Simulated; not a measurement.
# GaPO4 (gallium phosphate): the structure under pressure, part 4 of 4

The task, for GaPO4 (gallium phosphate): follow the structure under pressure.

DFT r2SCAN, scalar-relativistic, plane waves, PAW.

**5. Relaxing cell and atoms: 30 GPa**

It takes the final geometry of step 4.

The input, input.yaml:

```yaml
crystal:
  lattice:
    - [2.5595147561, 3.6608648867, 0.0]
    - [-2.5595147561, 3.6608648867, 0.0]
    - [0.0, 0.0, 5.8931913379]
  atoms:
    - { symbol: Ga, position: [0.0, 0.0, 0.0] }
    - { symbol: Ga, position: [0.0, 0.0, 0.5] }
    - { symbol: P, position: [0.3588331968, 0.3588331968, 0.25] }
    - { symbol: P, position: [0.6411668032, 0.6411668032, 0.75] }
    - { symbol: O, position: [0.25317133, 0.25317133, 0.0321294308] }
    - { symbol: O, position: [0.74682867, 0.74682867, 0.5321294308] }
    - { symbol: O, position: [0.25317133, 0.25317133, 0.4678705692] }
    - { symbol: O, position: [0.74682867, 0.74682867, 0.9678705692] }
    - { symbol: O, position: [0.7289058272, 0.2366488674, 0.25] }
    - { symbol: O, position: [0.2710941728, 0.7633511326, 0.75] }
    - { symbol: O, position: [0.2366488674, 0.7289058272, 0.25] }
    - { symbol: O, position: [0.7633511326, 0.2710941728, 0.75] }
scf:
  occupations: { method: fixed }
output:
  forces: true
  stress: true
  eigenvalues: true
  write_density: true
  write_potential: true
  elf: true
  volumetric_format: npy
hamiltonian:
  xc: r2scan
kpoints:
  mp_grid: { grid: [5, 5, 4] }
basis:
  ecutwfc: 600
relax:
  f_tol: 0.004
  max_steps: 80
  cell: { stress_tol: 0.05, p_target: 30.0 }
```

On the command line:

```bash
> dft run input.yaml --threads 8 --pin off --max-ram 16384MiB --backend cpu --events-out ev --progress --plain --runs-dir out
```

Standard output:

```text
Warning: RAYON_NUM_THREADS=8 ignored (pool sized by the plan → 8); use --threads N
Engine: dft, aarch64-unknown-linux-gnu
Pseudopotentials: kind: paw
Pseudopotential: Ga, paw, valence charge 13, recommended cutoff 500 eV (meta_gga), Ga.paw
Pseudopotential: P, paw, valence charge 5, recommended cutoff 500 eV (meta_gga), P.paw
Pseudopotential: O, paw, valence charge 6, recommended cutoff 500 eV (meta_gga), O.paw
Functional definition: r2SCAN
  parameter k0 = 0.174
  parameter k1 = 0.065
  parameter a1 = 4.9479
  exchange = r2scan_x(k0 = k0, k1 = k1, a1 = a1)
  correlation = r2scan_c
Crystal: 12 atoms, lattice volume = 110.439 Å³
Basis set: ecut = 600 eV, 3679 PW (Γ), exchange–correlation on 144×144×192 points (64 copies of the dense FFT grid, shifted against one another)
Bands: 54, of which v1, the nominal top of the filled ones, is band 42 counted from 1 (41 counted from 0)
Symmetry: 8 space group operations
Space group: Cmcm (ITA 63), of the structure as read, at distance tolerance 4.8e-5 Å
k-points: 27 of 100
Non-local potential: Ga, projectors of the file, l = 0: 2, l = 1: 2, l = 2: 3, l = 3: 1
Non-local potential: P, projectors of the file, l = 0: 2, l = 1: 2, l = 2: 2
Non-local potential: O, projectors of the file, l = 0: 2, l = 1: 2, l = 2: 1
PAW form: soft (Blöchl's): semilocal exchange-correlation on the pseudo side does not see the compensation charge
PAW frozen core: Ga, regenerated for the run's functional (the file was generated under x = pbe(κ = 0.804, μ = 0.2195149727645171), c = pbe(β = 0.06672455060314922))
PAW frozen core: P, regenerated for the run's functional (the file was generated under x = pbe(κ = 0.804, μ = 0.2195149727645171), c = pbe(β = 0.06672455060314922))
PAW frozen core: O, regenerated for the run's functional (the file was generated under x = pbe(κ = 0.804, μ = 0.2195149727645171), c = pbe(β = 0.06672455060314922))
PAW one-centre angular grid: Ga, 590 points (default); XC on 160 Gauss nodes
PAW one-centre angular grid: P, 302 points (default); XC on 160 Gauss nodes
PAW one-centre angular grid: O, 302 points (default); XC on 160 Gauss nodes
Initial density: superposition of atomic densities (neutral atoms: chi_scale 0, normalization atom), corrected by the library's trained network
Initial wavefunctions: pseudopotential atomic-orbital guess
Functional: x = r2scan, c = r2scan; τ floored in thin density (d = 2e-4 eV/Å³)
SCF iter   1: F=—  HF=-13653.262289 eV  |F-HF|=—  |Δ(HF+E_count)|=         —  Δρ=1.24e-2  dr2=1.20e-1  dr2_τ=1.14e0  ethr=1.77e-3  ⟨swp⟩=5.7  Hψ=5985  notcnv=0  defer=268
preconditioner: auto → Resta (q_TF=auto, 2.607 Å⁻¹)  ε∞=3.6  [insulator: Δε(μ)=4.831 eV  Ē_g=19.980 eV  n_scr=32 (ndim 8)  ℏωp=32.4 eV  f_vac=0.024  ε∞_Penn≈3.6]
SCF iter   2: F=—  HF=-13653.534249 eV  |F-HF|=—  |Δ(HF+E_count)|=   2.72e-1  Δρ=6.85e-3  dr2=2.97e-2  dr2_τ=2.17e-3  ethr=1.43e-4  ⟨swp⟩=3.0  Hψ=2944  notcnv=0  defer=270
SCF iter   3: F=—  HF=-13653.532399 eV  |F-HF|=—  |Δ(HF+E_count)|=   1.85e-3  Δρ=2.67e-3  dr2=3.00e-3  dr2_τ=3.99e-4  ethr=3.54e-5  ⟨swp⟩=2.2  Hψ=2281  notcnv=0  defer=270
SCF iter   4: F=—  HF=-13653.531464 eV  |F-HF|=—  |Δ(HF+E_count)|=   9.35e-4  Δρ=4.37e-4  dr2=1.53e-4  dr2_τ=6.73e-5  ethr=3.58e-6  ⟨swp⟩=2.6  Hψ=2296  notcnv=0  defer=270
SCF iter   5: F=—  HF=-13653.531476 eV  |F-HF|=—  |Δ(HF+E_count)|=   1.24e-5  Δρ=1.65e-4  dr2=2.00e-5  dr2_τ=4.38e-6  ethr=1.82e-7  ⟨swp⟩=2.0  Hψ=2422  notcnv=0  defer=270
SCF iter   6: F=—  HF=-13653.531487 eV  |F-HF|=—  |Δ(HF+E_count)|=   1.04e-5  Δρ=5.62e-5  dr2=2.89e-6  dr2_τ=4.17e-7  ethr=2.39e-8  ⟨swp⟩=2.0  Hψ=2492  notcnv=0  defer=270
SCF iter   7: F=—  HF=-13653.531486 eV  |F-HF|=—  |Δ(HF+E_count)|=   5.08e-7  Δρ=1.79e-5  dr2=2.81e-7  dr2_τ=3.84e-8  ethr=3.44e-9  ⟨swp⟩=2.2  Hψ=2499  notcnv=0  defer=270
SCF iter   8: F=-13653.531486 eV  HF=-13653.531486 eV  |F-HF|=5.18e-9  |Δ(HF+E_count)|=   2.22e-8  Δρ=3.57e-6  dr2=1.94e-8  dr2_τ=1.26e-9  ethr=1.19e-10  ⟨swp⟩=22.6  Hψ=14258  notcnv=0
SCF 1 converged in 8 iterations: F = -13653.531486 eV  dr2 = 1.94e-8
relax step   1: F+E_penalty+E_count = -13653.53148615 eV  Δ(F+E_penalty+E_count) = +0.000e0 eV  max|allowed force component| = 3.566e-3 eV/Å  Δτ_max = 0.0000 Å  P = +16.999 GPa  Ω = 110.439 Å³  (8 SCF iters, dr2 threshold 1.00e-7 eV, accepted)
[... from here on, the SCF cycles and remarks between the steps are left out ...]
relax step   2: F+E_penalty+E_count = -13652.69304726 eV  Δ(F+E_penalty+E_count) = +8.384e-1 eV  max|allowed force component| = 1.850e-1 eV/Å  Δτ_max = 0.0698 Å  P = +28.114 GPa  Ω = 104.576 Å³  energy of the carried Pulay correction = +5.175e-3 eV  (7 SCF iters, dr2 threshold 1.20e-6 eV, accepted)
relax step   3: F+E_penalty+E_count = -13652.64728865 eV  Δ(F+E_penalty+E_count) = +4.576e-2 eV  max|allowed force component| = 1.590e-1 eV/Å  Δτ_max = 0.0119 Å  P = +29.672 GPa  Ω = 104.267 Å³  energy of the carried Pulay correction = +5.447e-3 eV  (6 SCF iters, dr2 threshold 1.20e-6 eV, accepted)
relax step   4: F+E_penalty+E_count = -13652.62445635 eV  Δ(F+E_penalty+E_count) = +2.283e-2 eV  max|allowed force component| = 1.045e-1 eV/Å  Δτ_max = 0.0070 Å  P = +30.319 GPa  Ω = 104.128 Å³  energy of the carried Pulay correction = +5.573e-3 eV  (5 SCF iters, dr2 threshold 1.20e-6 eV, accepted)
relax step   5: F+E_penalty+E_count = -13652.61535499 eV  Δ(F+E_penalty+E_count) = +9.101e-3 eV  max|allowed force component| = 8.113e-2 eV/Å  Δτ_max = 0.0117 Å  P = +29.822 GPa  Ω = 104.073 Å³  energy of the carried Pulay correction = +5.615e-3 eV  (6 SCF iters, dr2 threshold 6.83e-7 eV, accepted)
relax step   6: F+E_penalty+E_count = -13652.61778143 eV  Δ(F+E_penalty+E_count) = -2.426e-3 eV  max|allowed force component| = 1.137e-2 eV/Å  Δτ_max = 0.0021 Å  P = +30.048 GPa  Ω = 104.082 Å³  energy of the carried Pulay correction = +5.610e-3 eV  (4 SCF iters, dr2 threshold 9.02e-7 eV, accepted)
relax step   7: F+E_penalty+E_count = -13652.62096899 eV  Δ(F+E_penalty+E_count) = -3.188e-3 eV  max|allowed force component| = 4.464e-3 eV/Å  Δτ_max = 0.0009 Å  P = +29.979 GPa  Ω = 104.099 Å³  energy of the carried Pulay correction = +5.595e-3 eV  (5 SCF iters, dr2 threshold 9.66e-9 eV, accepted)
relax step   8: F+E_penalty+E_count = -13652.62068187 eV  Δ(F+E_penalty+E_count) = +2.871e-4 eV  max|allowed force component| = 3.112e-4 eV/Å  Δτ_max = 0.0001 Å  P = +29.999 GPa  Ω = 104.098 Å³  energy of the carried Pulay correction = +5.596e-3 eV  (4 SCF iters, dr2 threshold 1.25e-9 eV, accepted)
relax step   9: F+E_penalty+E_count = -13652.61569200 eV  Δ(F+E_penalty+E_count) = +4.990e-3 eV  max|allowed force component| = 4.807e-4 eV/Å  Δτ_max = 0.0000 Å  P = +29.973 GPa  Ω = 104.098 Å³  stress off target by 3.36e-2 GPa  SCF on the basis re-selected at this cell (its energy is not comparable with the rows above)  (6 SCF iters)
basis re-selected at this cell: Δ(F+E_penalty+E_count) = +4.990e-3 eV, ΔP = -0.026 GPa vs the last step (what re-selecting the basis moved, of the pressure what is left beyond the Pulay correction that the steps carried, after the strain that the cell walked since its last selection, with what the two solves' SCF thresholds leave and, on support functions, any second-order correction that the steps lacked; it is no measure of the basis error at this ecutwfc). This SCF's stress stands 3.36e-2 GPa from its target on what of the cell is left free (relax.cell.stress_tol is 5.00e-2 GPa) and its largest allowed force component is 4.81e-4 eV/Å (relax.f_tol is 4.00e-3 eV/Å): within both
SCF converged after 6 iterations
Free energy (F): -13652.615692 eV
Harris-Foulkes:  -13652.615692 eV  (|F-HF|=9.09e-12)
Internal energy: -13652.615692 eV  (E = F + TS)
E sigma→0 (E₀):  -13652.615692 eV
Fermi energy:    8.864474 eV
--- Per-component energies (eV) ---
  E_band       = -54.923527
  E_kinetic    = 1848.923160
  E_local      = -6490.741643  (includes V_loc(G=0)·N_el)
  E_nonlocal   = 1320.669240
  E_hartree    = 2762.225379
  E_xc         = -839.220053
  E_vxc        = -1110.439106  (∫ρ·V_xc dr)
  E_paw        = -6472.842630  (= ΣΔE_a)
  E_vpaw       = -1214.999649  (= ΣTr[D̂ρ^β])
  E_aug_tail   = 0.005082  (compensation charges beyond the density's cutoff)
  E_vtau       = 67.208469  (kinetic-family band-sum trace: ∫τ·v_τ [+ j·A + Jᵃ·Aᵃ] dr)
  E_ewald      = -5779.890877
  E_core_change = -1.743351  (= ΣΔE_core)
  E_smearing   = -0.000000  (= −TS)
  E_closure    = -0.000000  (closes the sum)
  Σ components = -13652.615692   (vs F -13652.615692, Δ=0.00e0)
--- Forces (eV/Å), atoms counted from 1 ---
  atom   1  Ga    -0.00000000    -0.00000000    -0.00000000
  atom   2  Ga    -0.00000000    -0.00000000    -0.00000000
  atom   3  P      0.00000000     0.00018439    -0.00000000
  atom   4  P     -0.00000000    -0.00018439     0.00000000
  atom   5  O      0.00000000     0.00036528    -0.00030735
  atom   6  O     -0.00000000    -0.00036528    -0.00030735
  atom   7  O      0.00000000     0.00036528     0.00030735
  atom   8  O     -0.00000000    -0.00036528     0.00030735
  atom   9  O     -0.00048073    -0.00008125     0.00000000
  atom  10  O      0.00048073     0.00008125    -0.00000000
  atom  11  O      0.00048073    -0.00008125    -0.00000000
  atom  12  O     -0.00048073     0.00008125     0.00000000
  max |Σ_I F_I| component: 3.47e-18 eV/Å
--- Stress (GPa, compression-positive) ---
       29.984157      -0.000000       0.000000
       -0.000000      29.966390      -0.000000
        0.000000      -0.000000      29.968941
  P = ⅓ Tr σ = 29.9732 GPa (299.732 kbar)
--- Band table (eV; the first three rows and the last of 27) ---
  k-point 0: bands = ["-14.4580", "-13.3675", "-11.3776", "-11.3418", "-11.3390", "-10.7629", "-10.7423", "-10.3704", "-4.8828", "-4.7435", "-4.7044", "-4.5299", "-4.5153", "-4.3784", "-4.3449", "-4.3032", "-4.2828", "-4.2413", "-2.1841", "-0.9929", "1.8225", "2.1083", "2.1930", "2.3640", "2.5842", "3.2048", "3.5337", "3.7291", "3.9556", "5.2036", "5.4741", "5.6044", "5.9215", "6.5522", "6.8045", "7.1022", "7.1827", "7.2039", "7.2130", "8.3681", "8.4961", "8.5784", "14.1367", "16.8890", "18.4541", "18.5248", "18.5657", "18.8785", "20.2464", "20.4068", "20.5253", "21.3611", "21.4993", "21.6815"]
[... 3 lines left out ...]
--- Relaxed structure (8 steps of the walk, 8 accepted, 1 SCFs on fresh bases) ---
  F+E_penalty+E_count = -13652.61569200 eV   max|allowed force component| = 4.807e-4 eV/Å   (the final SCF, on the basis selected at the relaxed cell)
  cell:  # Å, volume = 104.0979 Å³
    - [2.538712663460708, 3.5627672162106547, -1.022650285947408e-17]
    - [-2.538712663460708, 3.5627672162106547, -1.0226502859474083e-17]
    - [4.25816913186463e-33, -1.6462431674933587e-17, 5.754546315441004]
  atoms:
    - { symbol: Ga, position: [2.536812338468338e-20, 5.360790776572837e-20, -1.61936671070299e-20] }
    - { symbol: Ga, position: [2.53681233846833e-20, 5.360790776572814e-20, 0.4999999999999999] }
    - { symbol: P, position: [0.36416288464012664, 0.36416288464012664, 0.24999999999999994] }
    - { symbol: P, position: [0.6358371153598731, 0.6358371153598731, 0.7499999999999999] }
    - { symbol: O, position: [0.2589690114844622, 0.2589690114844622, 0.025633891162436143] }
    - { symbol: O, position: [0.741030988515538, 0.741030988515538, 0.5256338911624361] }
    - { symbol: O, position: [0.2589690114844622, 0.2589690114844622, 0.47436610883756375] }
    - { symbol: O, position: [0.741030988515538, 0.741030988515538, 0.9743661088375637] }
    - { symbol: O, position: [0.736850795771063, 0.24308678687596813, 0.24999999999999994] }
    - { symbol: O, position: [0.2631492042289369, 0.7569132131240319, 0.7499999999999999] }
    - { symbol: O, position: [0.24308678687596813, 0.736850795771063, 0.24999999999999994] }
    - { symbol: O, position: [0.7569132131240319, 0.2631492042289369, 0.7499999999999999] }
```

It took 41 s on 8 threads of Arm Neoverse V2, shared host; peak memory 1.1 GiB.

Step by step:

| step | E - E(step 1) (eV/cell) | largest force component (eV/Å) | pressure (GPa) | volume (Å³) |
| --- | --- | --- | --- | --- |
| 1 | 0.0000 | 0.0036 | 17.00 | 110.44 |
| 2 | 0.8384 | 0.1850 | 28.11 | 104.58 |
| 3 | 0.8842 | 0.1590 | 29.67 | 104.27 |
| 4 | 0.9070 | 0.1045 | 30.32 | 104.13 |
| 5 | 0.9161 | 0.0811 | 29.82 | 104.07 |
| 6 | 0.9137 | 0.0114 | 30.05 | 104.08 |
| 7 | 0.9105 | 0.0045 | 29.98 | 104.10 |
| 8 | 0.9108 | 0.0003 | 30.00 | 104.10 |
| 9 | 0.9158 | 0.0005 | 29.97 | 104.10 |

Step 1 is the start. Step 9 repeats the geometry before it on a plane-wave basis chosen anew for that cell, so its energy need not be comparable with the rows above.

Lengths and angles in the start's conventional setting:

«Before» is this run's own start.

|  | before | after | change |
| --- | --- | --- | --- |
| a (Å) | 5.119 | 5.077 | -0.8 % |
| b (Å) | 7.322 | 7.126 | -2.7 % |
| c (Å) | 5.893 | 5.755 | -2.4 % |
| volume (Å³/atom) | 9.20 | 8.67 | -5.7 % |
| shortest distance (Å) | 1.499 | 1.493 | -0.4 % |
| space group (0.01 Å) | Cmcm | Cmcm | same |

Forces and stress were held to the start's 8 operations: a distortion of lower symmetry was not tested.

Axes a, b and c in the maps are those of this run's conventional cell (a, b, c = 5.077, 7.126, 5.755 Å).

Density in a lattice plane of the grid's cell (edges 7.13 and 5.75 Å, at 0.000 of the third edge), which holds Ga and P and O.

Ten even steps from '0' (0.03 e/Å³) to '9' (53.47 e/Å³):
```
210000000000000000100001
000000000000000000000000
000000000000000000000000
000000000000000000000000
000000000000000000000000
000000000000000000000000
210000000000000000100001
940000110000000001100004
210000100000000000000001
000000000000000000000000
000000000000000000000000
000000000000000000000000
000000000000000000000000
000000000000000000000000
210000100000000000000001
940000110000000001100004
```
Columns run along the first of these edges and rows up along the second, over one cell in 24 and 16 even steps from the bottom left corner. Atoms in the plane (fractional): Ga at (0.00, 0.00), Ga at (1.00, 0.50), P at (0.36, 0.25), P at (0.64, 0.75), O at (0.26, 0.03), O at (0.74, 0.53), O at (0.26, 0.47), O at (0.74, 0.97).

ELF in the same plane.

Values, 10 rows by 12 columns:
```
0.08 0.14 0.44 0.82 0.74 0.04 0.07 0.31 0.82 0.66 0.72 0.15
0.08 0.06 0.03 0.13 0.04 0.03 0.20 0.04 0.18 0.59 0.19 0.05
0.08 0.06 0.03 0.13 0.04 0.03 0.20 0.04 0.18 0.59 0.19 0.05
0.09 0.14 0.44 0.82 0.74 0.04 0.07 0.31 0.82 0.66 0.72 0.15
0.22 0.11 0.80 0.42 0.82 0.34 0.02 0.34 0.82 0.42 0.80 0.11
0.09 0.15 0.72 0.66 0.82 0.31 0.07 0.04 0.74 0.82 0.44 0.14
0.08 0.05 0.19 0.59 0.18 0.04 0.20 0.03 0.04 0.13 0.03 0.06
0.08 0.05 0.19 0.59 0.18 0.04 0.20 0.03 0.04 0.13 0.03 0.06
0.08 0.15 0.72 0.66 0.82 0.31 0.07 0.04 0.74 0.82 0.44 0.14
0.27 0.11 0.80 0.42 0.81 0.34 0.02 0.34 0.81 0.42 0.80 0.11
```
Columns run along the first of these edges and rows up along the second, over one cell in 12 and 10 even steps from the bottom left corner. Atoms in the plane (fractional): Ga at (0.00, 0.00), Ga at (1.00, 0.50), P at (0.36, 0.25), P at (0.64, 0.75), O at (0.26, 0.03), O at (0.74, 0.53), O at (0.26, 0.47), O at (0.74, 0.97).

Both are smooth fields of the valence electrons: close to the nuclei they are not physical.

Outside the cores ELF peaks at 0.87 beside O, off the lines to its neighbours, 0.6 Å from O; 0.86 on the O–P line, 0.7 Å from O; 0.85 on the P–O line, 0.7 Å from P.

**6. Results**

This closing draws on all 4 parts.

```
step  volume (Å³/atom)  pressure (GPa)  energy above the lowest (meV/atom)  gap on the mesh (eV)  time
   2             10.30             0.0                                 0.0                  4.15  42 s
   3              9.58            10.0                                20.9                  4.55  36 s
   4              9.20            17.0                                52.1                  4.82  26 s
   5              8.67            30.0                               128.4                  5.27  41 s
```

```
                           quantity                                                                      value
relaxed cell, step 2 (conventional)  a = 5.191 Å, b = 7.672 Å, c = 6.205 Å, α = 90.00°, β = 90.00°, γ = 90.00°
```

In words: From 10 to 30 GPa the volume falls by 9.4 %, and the gap on the mesh goes from 4.55 eV to 5.27 eV. The space group stays Cmcm, which the runs' symmetry holds.

The gaps are Kohn-Sham values of a semilocal functional, not quasiparticle or optical gaps. Such gaps usually fall short of the measured ones.
